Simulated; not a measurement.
# CeO2 (cotunnite type): the structure under pressure, part 3 of 4

The task, for CeO2 (cotunnite type): follow the structure under pressure.

DFT PBEsol, scalar-relativistic, plane waves, PAW.

## (4) Cell and atoms relaxed at 40 GPa

It takes the final geometry of step 3.

Input file input.yaml:

```yaml
crystal:
  lattice:
    - [5.680895622, 0.0, 0.0]
    - [0.0, 3.4677855129, 0.0]
    - [0.0, 0.0, 6.6022311621]
  atoms:
    - { symbol: Ce, position: [0.2513411899, 0.25, 0.1090816162] }
    - { symbol: Ce, position: [0.7513411899, 0.25, 0.3909183838] }
    - { symbol: Ce, position: [0.7486588101, 0.75, 0.8909183838] }
    - { symbol: Ce, position: [0.2486588101, 0.75, 0.6090816162] }
    - { symbol: O, position: [0.3587313065, 0.25, 0.429905868] }
    - { symbol: O, position: [0.8587313065, 0.25, 0.070094132] }
    - { symbol: O, position: [0.6412686935, 0.75, 0.570094132] }
    - { symbol: O, position: [0.1412686935, 0.75, 0.929905868] }
    - { symbol: O, position: [0.0261051247, 0.75, 0.3309281622] }
    - { symbol: O, position: [0.5261051247, 0.75, 0.1690718378] }
    - { symbol: O, position: [0.9738948753, 0.25, 0.6690718378] }
    - { symbol: O, position: [0.4738948753, 0.25, 0.8309281622] }
scf:
  occupations: { method: fixed }
output:
  forces: true
  stress: true
  eigenvalues: true
hamiltonian:
  xc: pbesol
basis:
  ecutwfc: 560
kpoints:
  mp_grid: { grid: [5, 8, 4] }
relax:
  f_tol: 0.005
  max_steps: 60
  cell: { stress_tol: 0.03, p_target: 40 }
```

Run with:

```sh
> dft run input.yaml --threads 8 --pin off --max-ram 24576MiB --backend cpu --events-out ev --progress --plain --runs-dir out
```

Log:

```text
Warning: RAYON_NUM_THREADS=8 ignored (pool sized by the plan → 8); use --threads N
Engine: dft, x86_64-unknown-linux-gnu
Pseudopotentials: kind: paw
Pseudopotential: Ce, paw, valence charge 12, recommended cutoff 420 eV (normal), Ce.paw
Pseudopotential: O, paw, valence charge 6, recommended cutoff 420 eV (normal), O.paw
Functional definition: PBEsol
  exchange = pbesol_x
  correlation = pbesol_c
Crystal: 12 atoms, lattice volume = 130.065 Å³
Basis set: ecut = 560 eV, 3933 PW (Γ), exchange–correlation on 90×54×108 points (8 copies of the dense FFT grid, shifted against one another)
Bands: 60, of which v1, the nominal top of the filled ones, is band 48 counted from 1 (47 counted from 0)
Symmetry: 8 space group operations
Space group: Pnma (ITA 62), of the structure as read, at distance tolerance 5.1e-5 Å
k-points: 45 of 160
Non-local potential: Ce, projectors of the file, l = 0: 3, l = 1: 2, l = 2: 2, l = 3: 3
Non-local potential: O, projectors of the file, l = 0: 2, l = 1: 2, l = 2: 1
PAW form: soft (Blöchl's): semilocal exchange-correlation on the pseudo side does not see the compensation charge
PAW frozen core: Ce, regenerated for the run's functional, and the local potential with it (the file was generated under x = pbe(κ = 0.804, μ = 0.2195149727645171), c = pbe(β = 0.06672455060314922))
PAW frozen core: O, regenerated for the run's functional, and the local potential with it (the file was generated under x = pbe(κ = 0.804, μ = 0.2195149727645171), c = pbe(β = 0.06672455060314922))
PAW one-centre angular grid: Ce, 590 points (default); XC on 64 Gauss nodes
PAW one-centre angular grid: O, 110 points (default); XC on 64 Gauss nodes
Initial density: superposition of atomic densities (neutral atoms: chi_scale 0, normalization atom), corrected by the library's trained network
Initial wavefunctions: pseudopotential atomic-orbital guess
Functional: x = pbesol(κ = 0.804, μ = 0.12345679012345678), c = pbesol(β = 0.046)
SCF iter   1: F=—  HF=-30444.879035 eV  |F-HF|=—  |Δ(HF+E_count)|=         —  Δρ=2.51e-2  dr2=7.39e-1  ethr=1.77e-3  ⟨swp⟩=3.0  Hψ=9931  notcnv=0  defer=198
preconditioner: auto → Resta (q_TF=auto, 2.594 Å⁻¹)  ε∞=9.7  [insulator: Δε(μ)=1.307 eV  Ē_g=10.380 eV  n_scr=38 (ndim 8)  ℏωp=30.5 eV  f_vac=0.005  ε∞_Penn≈9.7]
SCF iter   2: F=—  HF=-30444.862090 eV  |F-HF|=—  |Δ(HF+E_count)|=   1.69e-2  Δρ=2.14e-2  dr2=6.15e-1  ethr=7.70e-4  ⟨swp⟩=3.2  Hψ=5201  notcnv=0  defer=345
SCF iter   3: F=—  HF=-30444.773063 eV  |F-HF|=—  |Δ(HF+E_count)|=   8.90e-2  Δρ=4.62e-3  dr2=1.69e-2  ethr=6.41e-4  ⟨swp⟩=2.9  Hψ=3802  notcnv=0  defer=383
SCF iter   4: F=—  HF=-30444.771539 eV  |F-HF|=—  |Δ(HF+E_count)|=   1.52e-3  Δρ=2.70e-3  dr2=8.95e-3  ethr=1.76e-5  ⟨swp⟩=3.6  Hψ=5135  notcnv=0  defer=450
SCF iter   5: F=—  HF=-30444.770664 eV  |F-HF|=—  |Δ(HF+E_count)|=   8.74e-4  Δρ=9.10e-4  dr2=7.95e-4  ethr=9.32e-6  ⟨swp⟩=3.5  Hψ=4366  notcnv=0  defer=450
SCF iter   6: F=—  HF=-30444.770694 eV  |F-HF|=—  |Δ(HF+E_count)|=   2.99e-5  Δρ=7.51e-4  dr2=7.98e-4  ethr=8.29e-7  ⟨swp⟩=3.0  Hψ=4992  notcnv=0  defer=450
SCF iter   7: F=—  HF=-30444.770595 eV  |F-HF|=—  |Δ(HF+E_count)|=   9.91e-5  Δρ=1.76e-4  dr2=3.74e-5  ethr=8.29e-7  ⟨swp⟩=3.1  Hψ=4418  notcnv=0  defer=450
SCF iter   8: F=—  HF=-30444.770822 eV  |F-HF|=—  |Δ(HF+E_count)|=   2.27e-4  Δρ=2.59e-5  dr2=1.12e-6  ethr=3.89e-8  ⟨swp⟩=2.2  Hψ=4471  notcnv=0  defer=450
SCF iter   9: F=—  HF=-30444.770822 eV  |F-HF|=—  |Δ(HF+E_count)|=   1.39e-8  Δρ=1.09e-5  dr2=1.63e-7  ethr=1.17e-9  ⟨swp⟩=2.1  Hψ=4204  notcnv=0  defer=444
SCF iter  10: F=-30444.770822 eV  HF=-30444.770822 eV  |F-HF|=3.30e-9  |Δ(HF+E_count)|=   1.99e-8  Δρ=1.99e-6  dr2=5.31e-9  ethr=1.04e-10  ⟨swp⟩=15.2  Hψ=13489  notcnv=0
SCF 1 converged in 10 iterations: F = -30444.770822 eV  dr2 = 5.31e-9
relax step   1: F+E_penalty+E_count = -30444.77082200 eV  Δ(F+E_penalty+E_count) = +0.000e0 eV  max|allowed force component| = 8.337e-4 eV/Å  Δτ_max = 0.0000 Å  P = +30.004 GPa  Ω = 130.065 Å³  (10 SCF iters, dr2 threshold 1.00e-7 eV, accepted)
Crystal: 12 atoms, lattice volume = 121.587 Å³
Basis set: ecut = 560 eV, 3665 PW (Γ), exchange–correlation on 90×54×108 points (8 copies of the dense FFT grid, shifted against one another)
Initial density: handed on by an earlier stage of this run
Initial wavefunctions: those handed on with the density
iter 1 solved again at ethr=3.47e-4 eV; its pass at ethr=3.10e-3 eV (dr2=3.33e-1 eV) is discarded
SCF iter   1: F=—  HF=-30442.630570 eV  |F-HF|=—  |Δ(HF+E_count)|=         —  Δρ=1.93e-2  dr2=3.52e-1  ethr=3.47e-4  ⟨swp⟩=2.0  Hψ=11966  notcnv=0  defer=359
preconditioner: auto → Resta (q_TF=auto, 2.623 Å⁻¹)  ε∞=7.5  [insulator: Δε(μ)=1.770 eV  Ē_g=12.977 eV  n_scr=38 (ndim 8)  ℏωp=33.0 eV  f_vac=0.005  ε∞_Penn≈7.5]
SCF iter   2: F=—  HF=-30442.607131 eV  |F-HF|=—  |Δ(HF+E_count)|=   2.34e-2  Δρ=1.44e-2  dr2=2.83e-1  ethr=3.47e-4  ⟨swp⟩=4.7  Hψ=5777  notcnv=0  defer=411
SCF iter   3: F=—  HF=-30442.570570 eV  |F-HF|=—  |Δ(HF+E_count)|=   3.66e-2  Δρ=3.93e-3  dr2=1.08e-2  ethr=2.94e-4  ⟨swp⟩=3.4  Hψ=3921  notcnv=0  defer=296
SCF iter   4: F=—  HF=-30442.567564 eV  |F-HF|=—  |Δ(HF+E_count)|=   3.01e-3  Δρ=1.22e-3  dr2=2.20e-3  ethr=1.13e-5  ⟨swp⟩=3.8  Hψ=4709  notcnv=0  defer=446
SCF iter   5: F=—  HF=-30442.567298 eV  |F-HF|=—  |Δ(HF+E_count)|=   2.66e-4  Δρ=3.16e-4  dr2=8.97e-5  ethr=2.29e-6  ⟨swp⟩=2.6  Hψ=4012  notcnv=0  defer=450
SCF iter   6: F=—  HF=-30442.567470 eV  |F-HF|=—  |Δ(HF+E_count)|=   1.72e-4  Δρ=3.13e-4  dr2=1.18e-4  ethr=9.35e-8  ⟨swp⟩=2.6  Hψ=4873  notcnv=0  defer=405
SCF iter   7: F=—  HF=-30442.567457 eV  |F-HF|=—  |Δ(HF+E_count)|=   1.27e-5  Δρ=1.25e-4  dr2=1.85e-5  ethr=9.35e-8  ⟨swp⟩=2.0  Hψ=3299  notcnv=0  defer=450
SCF iter   8: F=-30442.567455 eV  HF=-30442.567455 eV  |F-HF|=2.88e-7  |Δ(HF+E_count)|=   1.77e-6  Δρ=1.90e-5  dr2=3.87e-7  ethr=1.25e-9  ⟨swp⟩=20.0  Hψ=23468  notcnv=0
SCF 2 converged in 8 iterations: F = -30442.567455 eV  dr2 = 3.87e-7
relax step   2: F+E_penalty+E_count = -30442.56745511 eV  Δ(F+E_penalty+E_count) = +2.203e0 eV  max|allowed force component| = 2.616e-1 eV/Å  Δτ_max = 0.0449 Å  P = +54.083 GPa  Ω = 121.587 Å³  energy of the carried Pulay correction = +1.442e-3 eV  (8 SCF iters, dr2 threshold 1.20e-6 eV, rejected (line search))
Crystal: 12 atoms, lattice volume = 126.418 Å³
Basis set: ecut = 560 eV, 3801 PW (Γ), exchange–correlation on 90×54×108 points (8 copies of the dense FFT grid, shifted against one another)
iter 1 solved again at ethr=1.84e-4 eV; its pass at ethr=3.10e-3 eV (dr2=1.77e-1 eV) is discarded
SCF iter   1: F=—  HF=-30444.011391 eV  |F-HF|=—  |Δ(HF+E_count)|=         —  Δρ=1.29e-2  dr2=1.73e-1  ethr=1.84e-4  ⟨swp⟩=2.2  Hψ=11750  notcnv=0  defer=417
preconditioner: auto → Resta (q_TF=auto, 2.606 Å⁻¹)  ε∞=9.7  [insulator: Δε(μ)=1.421 eV  Ē_g=10.524 eV  n_scr=38 (ndim 8)  ℏωp=31.0 eV  f_vac=0.005  ε∞_Penn≈9.7]
SCF iter   2: F=—  HF=-30444.004002 eV  |F-HF|=—  |Δ(HF+E_count)|=   7.39e-3  Δρ=1.00e-2  dr2=1.40e-1  ethr=1.80e-4  ⟨swp⟩=4.5  Hψ=5484  notcnv=0  defer=418
SCF iter   3: F=—  HF=-30443.984473 eV  |F-HF|=—  |Δ(HF+E_count)|=   1.95e-2  Δρ=2.53e-3  dr2=5.36e-3  ethr=1.46e-4  ⟨swp⟩=3.2  Hψ=3965  notcnv=0  defer=267
SCF iter   4: F=—  HF=-30443.982890 eV  |F-HF|=—  |Δ(HF+E_count)|=   1.58e-3  Δρ=6.99e-4  dr2=6.02e-4  ethr=5.58e-6  ⟨swp⟩=3.2  Hψ=4742  notcnv=0  defer=440
SCF iter   5: F=—  HF=-30443.982791 eV  |F-HF|=—  |Δ(HF+E_count)|=   9.90e-5  Δρ=3.06e-4  dr2=9.40e-5  ethr=6.27e-7  ⟨swp⟩=2.4  Hψ=4656  notcnv=0  defer=450
SCF iter   6: F=—  HF=-30443.982779 eV  |F-HF|=—  |Δ(HF+E_count)|=   1.18e-5  Δρ=1.12e-4  dr2=1.55e-5  ethr=9.79e-8  ⟨swp⟩=2.5  Hψ=5098  notcnv=0  defer=450
SCF iter   7: F=—  HF=-30443.982773 eV  |F-HF|=—  |Δ(HF+E_count)|=   6.18e-6  Δρ=4.28e-5  dr2=1.83e-6  ethr=1.61e-8  ⟨swp⟩=2.6  Hψ=4426  notcnv=0  defer=351
SCF iter   8: F=—  HF=-30443.982973 eV  |F-HF|=—  |Δ(HF+E_count)|=   2.00e-4  Δρ=8.61e-6  dr2=8.84e-8  ethr=1.91e-9  ⟨swp⟩=2.7  Hψ=5169  notcnv=0  defer=296
SCF iter   9: F=—  HF=-30443.982973 eV  |F-HF|=—  |Δ(HF+E_count)|=   6.17e-9  Δρ=2.22e-6  dr2=6.47e-9  ethr=9.21e-11  ⟨swp⟩=2.7  Hψ=4707  notcnv=0  defer=296
SCF iter  10: F=—  HF=-30443.982973 eV  |F-HF|=—  |Δ(HF+E_count)|=  2.18e-10  Δρ=4.62e-7  dr2=2.45e-10  ethr=6.74e-12  ⟨swp⟩=2.9  Hψ=5192  notcnv=0  defer=296
SCF iter  11: F=-30443.982973 eV  HF=-30443.982973 eV  |F-HF|=3.64e-12  |Δ(HF+E_count)|=  7.28e-12  Δρ=8.11e-8  dr2=9.00e-12  ethr=1.00e-12  ⟨swp⟩=21.6  Hψ=22253  notcnv=0
SCF 3 converged in 11 iterations: F = -30443.982973 eV  dr2 = 9.00e-12
relax step   3: F+E_penalty+E_count = -30443.98297315 eV  Δ(F+E_penalty+E_count) = +7.878e-1 eV  max|allowed force component| = 3.856e-2 eV/Å  Δτ_max = 0.0123 Å  P = +39.514 GPa  Ω = 126.418 Å³  energy of the carried Pulay correction = +6.009e-4 eV  (11 SCF iters, accepted)
[... 10 lines left out ...]
relax step   4: F+E_penalty+E_count = -30443.92910611 eV  Δ(F+E_penalty+E_count) = +5.387e-2 eV  max|allowed force component| = 7.118e-2 eV/Å  Δτ_max = 0.0108 Å  P = +39.828 GPa  Ω = 126.204 Å³  energy of the carried Pulay correction = +6.363e-4 eV  (6 SCF iters, dr2 threshold 1.20e-6 eV, rejected (line search))
[... 13 lines left out ...]
relax step   5: F+E_penalty+E_count = -30443.94789917 eV  Δ(F+E_penalty+E_count) = +3.507e-2 eV  max|allowed force component| = 1.122e-2 eV/Å  Δτ_max = 0.0025 Å  P = +39.872 GPa  Ω = 126.274 Å³  energy of the carried Pulay correction = +6.245e-4 eV  (9 SCF iters, accepted)
[... 10 lines left out ...]
relax step   6: F+E_penalty+E_count = -30443.93454296 eV  Δ(F+E_penalty+E_count) = +1.336e-2 eV  max|allowed force component| = 4.770e-4 eV/Å  Δτ_max = 0.0010 Å  P = +40.000 GPa  Ω = 126.220 Å³  energy of the carried Pulay correction = +6.334e-4 eV  (6 SCF iters, dr2 threshold 7.15e-8 eV, accepted)
Initial wavefunctions: pseudopotential atomic-orbital guess (no wavefunctions were taken with the density)
iter 1 solved again at ethr=8.54e-8 eV; its pass at ethr=3.10e-3 eV (dr2=8.20e-5 eV) is discarded
SCF iter   1: F=—  HF=-30443.933676 eV  |F-HF|=—  |Δ(HF+E_count)|=         —  Δρ=4.29e-5  dr2=2.12e-7  ethr=8.54e-8  ⟨swp⟩=3.9  Hψ=18015  notcnv=0  defer=450
preconditioner: auto → Resta (q_TF=auto, 2.607 Å⁻¹)  ε∞=9.5  [insulator: Δε(μ)=1.532 eV  Ē_g=10.635 eV  n_scr=38 (ndim 8)  ℏωp=31.0 eV  f_vac=0.005  ε∞_Penn≈9.5]
SCF iter   2: F=—  HF=-30443.933866 eV  |F-HF|=—  |Δ(HF+E_count)|=   1.91e-4  Δρ=2.27e-5  dr2=7.92e-8  ethr=2.21e-10  ⟨swp⟩=3.0  Hψ=5268  notcnv=0  defer=367
SCF iter   3: F=—  HF=-30443.933866 eV  |F-HF|=—  |Δ(HF+E_count)|=   1.45e-7  Δρ=1.22e-5  dr2=1.71e-7  ethr=8.25e-11  ⟨swp⟩=2.4  Hψ=4980  notcnv=0  defer=370  recentre
SCF iter   4: F=—  HF=-30443.933866 eV  |F-HF|=—  |Δ(HF+E_count)|=   1.99e-8  Δρ=1.17e-6  dr2=3.80e-10  ethr=8.25e-11  ⟨swp⟩=2.0  Hψ=3608  notcnv=0  defer=367
SCF iter   5: F=—  HF=-30443.933866 eV  |F-HF|=—  |Δ(HF+E_count)|=  3.17e-10  Δρ=2.53e-7  dr2=6.19e-11  ethr=1.00e-12  ⟨swp⟩=2.0  Hψ=4115  notcnv=0  defer=367
SCF iter   6: F=-30443.933866 eV  HF=-30443.933866 eV  |F-HF|=1.09e-11  |Δ(HF+E_count)|=  1.09e-11  Δρ=9.09e-8  dr2=9.52e-12  ethr=1.00e-12  ⟨swp⟩=14.3  Hψ=13979  notcnv=0
SCF 7 converged in 6 iterations: F = -30443.933866 eV  dr2 = 9.52e-12
relax step   7: F+E_penalty+E_count = -30443.93386635 eV  Δ(F+E_penalty+E_count) = +6.766e-4 eV  max|allowed force component| = 5.064e-4 eV/Å  Δτ_max = 0.0000 Å  P = +40.003 GPa  Ω = 126.220 Å³  stress off target by 9.65e-3 GPa  SCF on the basis re-selected at this cell (its energy is not comparable with the rows above)  (6 SCF iters)
basis re-selected at this cell: Δ(F+E_penalty+E_count) = +6.766e-4 eV, ΔP = +0.003 GPa vs the last step (what re-selecting the basis moved, of the pressure what is left beyond the Pulay correction that the steps carried, after the strain that the cell walked since its last selection, with what the two solves' SCF thresholds leave and, on support functions, any second-order correction that the steps lacked; it is no measure of the basis error at this ecutwfc). This SCF's stress stands 9.65e-3 GPa from its target on what of the cell is left free (relax.cell.stress_tol is 3.00e-2 GPa) and its largest allowed force component is 5.06e-4 eV/Å (relax.f_tol is 5.00e-3 eV/Å): within both
SCF converged after 6 iterations
Free energy (F): -30443.933866 eV
Harris-Foulkes:  -30443.933866 eV  (|F-HF|=1.09e-11)
Internal energy: -30443.933866 eV  (E = F + TS)
E sigma→0 (E₀):  -30443.933866 eV
Fermi energy:    15.811909 eV
--- Per-component energies (eV) ---
  E_band       = 492.737710
  E_kinetic    = 3013.078019
  E_local      = -2617.501184  (includes V_loc(G=0)·N_el)
  E_nonlocal   = 128.686236
  E_hartree    = 948.389733
  E_xc         = -1525.327259
  E_vxc        = -1808.273848  (∫ρ·V_xc dr)
  E_paw        = -22740.084663  (= ΣΔE_a)
  E_vpaw       = -120.035857  (= ΣTr[D̂ρ^β])
  E_aug_tail   = 0.004894  (compensation charges beyond the density's cutoff)
  E_ewald      = -7652.367128
  E_core_change = 1.187485  (= ΣΔE_core)
  E_smearing   = -0.000000  (= −TS)
  E_closure    = 0.000000  (closes the sum)
  Σ components = -30443.933866   (vs F -30443.933866, Δ=0.00e0)
--- Forces (eV/Å), atoms counted from 1 ---
  atom   1  Ce    -0.00003185     0.00000000     0.00017007
  atom   2  Ce    -0.00003185    -0.00000000    -0.00017007
  atom   3  Ce     0.00003185     0.00000000    -0.00017007
  atom   4  Ce     0.00003185     0.00000000     0.00017007
  atom   5  O      0.00033956    -0.00000000    -0.00016362
  atom   6  O      0.00033956    -0.00000000     0.00016362
  atom   7  O     -0.00033956     0.00000000     0.00016362
  atom   8  O     -0.00033956     0.00000000    -0.00016362
  atom   9  O      0.00050643     0.00000000    -0.00001913
  atom  10  O      0.00050643    -0.00000000     0.00001913
  atom  11  O     -0.00050643     0.00000000     0.00001913
  atom  12  O     -0.00050643    -0.00000000    -0.00001913
  max |Σ_I F_I| component: 4.01e-18 eV/Å
--- Stress (GPa, compression-positive) ---
       39.997690       0.000000       0.000000
        0.000000      40.002142       0.000000
        0.000000       0.000000      40.009646
  P = ⅓ Tr σ = 40.0032 GPa (400.032 kbar)
--- Band table (eV; the first three rows and the last of 45) ---
  k-point 0: bands = ["-17.2884", "-16.7873", "-16.7317", "-16.7155", "-4.9274", "-4.3116", "-3.4846", "-2.8318", "-2.2290", "-1.4652", "-1.2883", "-0.9366", "0.1053", "0.2102", "0.7850", "0.8591", "0.9037", "0.9813", "1.1030", "1.4637", "2.4821", "2.9927", "3.7790", "4.1737", "11.0679", "11.2180", "11.2872", "11.3837", "11.6959", "11.8961", "11.9343", "11.9740", "12.5015", "12.5741", "12.5911", "12.6254", "12.9420", "13.0549", "13.7753", "13.7929", "13.8688", "13.9765", "14.3514", "14.4544", "14.8873", "15.5259", "15.6637", "15.8119", "17.3721", "17.4935", "17.6288", "17.6322", "17.6354", "17.7865", "17.8518", "17.8637", "17.8985", "17.9399", "17.9461", "17.9531"]
  k-point 1: bands = ["-17.2351", "-16.9151", "-16.7005", "-16.6777", "-4.7342", "-4.0410", "-3.4614", "-3.2899", "-2.1948", "-1.9586", "-1.5701", "-0.9286", "0.1811", "0.6348", "0.9327", "1.0141", "1.0148", "1.0512", "1.1155", "1.5041", "2.7679", "2.8725", "3.4088", "3.9974", "11.0898", "11.3262", "11.4019", "11.4435", "11.5703", "11.6070", "11.6465", "12.2297", "12.4870", "12.6094", "12.7098", "12.8502", "12.9694", "13.3653", "13.3688", "13.8083", "13.9251", "14.2618", "14.2850", "14.4213", "14.9678", "15.4590", "15.4606", "15.5062", "17.3506", "17.4585", "17.6528", "17.7119", "17.7520", "17.8027", "17.8391", "17.8613", "17.8942", "17.9396", "17.9469", "17.9614"]
  k-point 2: bands = ["-17.0935", "-17.0935", "-16.6735", "-16.6735", "-4.2057", "-4.2057", "-3.2783", "-3.2783", "-2.7326", "-2.7326", "-1.0624", "-1.0624", "0.3832", "0.3832", "0.9209", "0.9209", "0.9919", "0.9919", "2.1370", "2.1370", "2.4710", "2.4710", "3.5100", "3.5100", "11.1190", "11.1190", "11.4057", "11.4057", "11.7098", "11.7098", "12.1373", "12.1373", "12.2022", "12.2022", "12.9992", "12.9992", "13.0339", "13.0339", "13.8015", "13.8015", "14.0818", "14.0818", "14.5792", "14.5792", "14.9778", "14.9778", "15.2963", "15.2963", "17.3847", "17.3847", "17.7139", "17.7139", "17.8344", "17.8344", "17.8948", "17.8948", "17.9095", "17.9095", "17.9393", "17.9393"]
  k-point 44: bands = ["-16.7005", "-16.7005", "-16.6259", "-16.6259", "-4.5819", "-4.5819", "-4.3232", "-4.3232", "-1.8287", "-1.8287", "-1.6360", "-1.6360", "-0.0665", "-0.0665", "0.0888", "0.0888", "0.7708", "0.7708", "1.0316", "1.0316", "3.2699", "3.2699", "3.6026", "3.6026", "11.1000", "11.1000", "11.1175", "11.1175", "12.1870", "12.1870", "12.4362", "12.4362", "13.2593", "13.2593", "13.3142", "13.3142", "13.8783", "13.8783", "13.9205", "13.9205", "14.6264", "14.6264", "14.6636", "14.6636", "15.0312", "15.0312", "15.2595", "15.2595", "17.5725", "17.5725", "17.6356", "17.6356", "17.7210", "17.7210", "17.7393", "17.7393", "17.9270", "17.9270", "17.9751", "17.9751"]
--- Relaxed structure (6 steps of the walk, 4 accepted, 1 SCFs on fresh bases) ---
  F+E_penalty+E_count = -30443.93386635 eV   max|allowed force component| = 5.064e-4 eV/Å   (the final SCF, on the basis selected at the relaxed cell)
  cell:  # Å, volume = 126.2198 Å³
    - [5.6104119025811094, 0.0, 0.0]
    - [0.0, 3.4353571153208864, 0.0]
    - [0.0, 0.0, 6.548786656619284]
  atoms:
    - { symbol: Ce, position: [0.25158966502543395, 0.25, 0.1105485488070842] }
    - { symbol: Ce, position: [0.7515896650254339, 0.25, 0.38945145119291574] }
    - { symbol: Ce, position: [0.7484103349745661, 0.75, 0.8894514511929154] }
    - { symbol: Ce, position: [0.24841033497456605, 0.75, 0.6105485488070842] }
    - { symbol: O, position: [0.35780483621246345, 0.25, 0.4309476624687552] }
    - { symbol: O, position: [0.8578048362124632, 0.25, 0.06905233753124472] }
    - { symbol: O, position: [0.6421951637875365, 0.75, 0.5690523375312446] }
    - { symbol: O, position: [0.14219516378753655, 0.75, 0.9309476624687549] }
    - { symbol: O, position: [0.027211576637813033, 0.75, 0.3287191548180307] }
    - { symbol: O, position: [0.527211576637813, 0.75, 0.1712808451819693] }
    - { symbol: O, position: [0.972788423362187, 0.25, 0.6712808451819693] }
    - { symbol: O, position: [0.47278842336218696, 0.25, 0.8287191548180305] }
```

Wall time 16 s (8 threads of AMD EPYC 9R45 (Zen 5), shared host); peak memory 1.2 GiB.

The steps of the relaxation:

| step | E - E(step 1) (eV/cell) | largest force component (eV/Å) | pressure (GPa) | volume (Å³) |
| --- | --- | --- | --- | --- |
| 1 | 0.0000 | 0.0008 | 30.00 | 130.06 |
| 2 | 2.2034 | 0.2616 | 54.08 | 121.59 |
| 3 | 0.7878 | 0.0386 | 39.51 | 126.42 |
| 4 | 0.8417 | 0.0712 | 39.83 | 126.20 |
| 5 | 0.8229 | 0.0112 | 39.87 | 126.27 |
| 6 | 0.8363 | 0.0005 | 40.00 | 126.22 |
| 7 | 0.8370 | 0.0005 | 40.00 | 126.22 |

Step 1 is the start. Step 7 repeats the geometry before it on a plane-wave basis chosen anew for that cell, so its energy need not be comparable with the rows above. Steps 2, 4 were tried and not accepted.

«Before» is this run's own start.

|  | before | after | change |
| --- | --- | --- | --- |
| a (Å) | 5.681 | 5.610 | -1.2 % |
| b (Å) | 3.468 | 3.435 | -0.9 % |
| c (Å) | 6.602 | 6.549 | -0.8 % |
| volume (Å³/atom) | 10.84 | 10.52 | -3.0 % |
| shortest distance (Å) | 2.190 | 2.170 | -0.9 % |
| space group (0.01 Å) | Pnma | Pnma | same |

The run keeps the 8 symmetry operations of the start, so it could not have lowered the symmetry.

(Continued in part 4 of 4.)
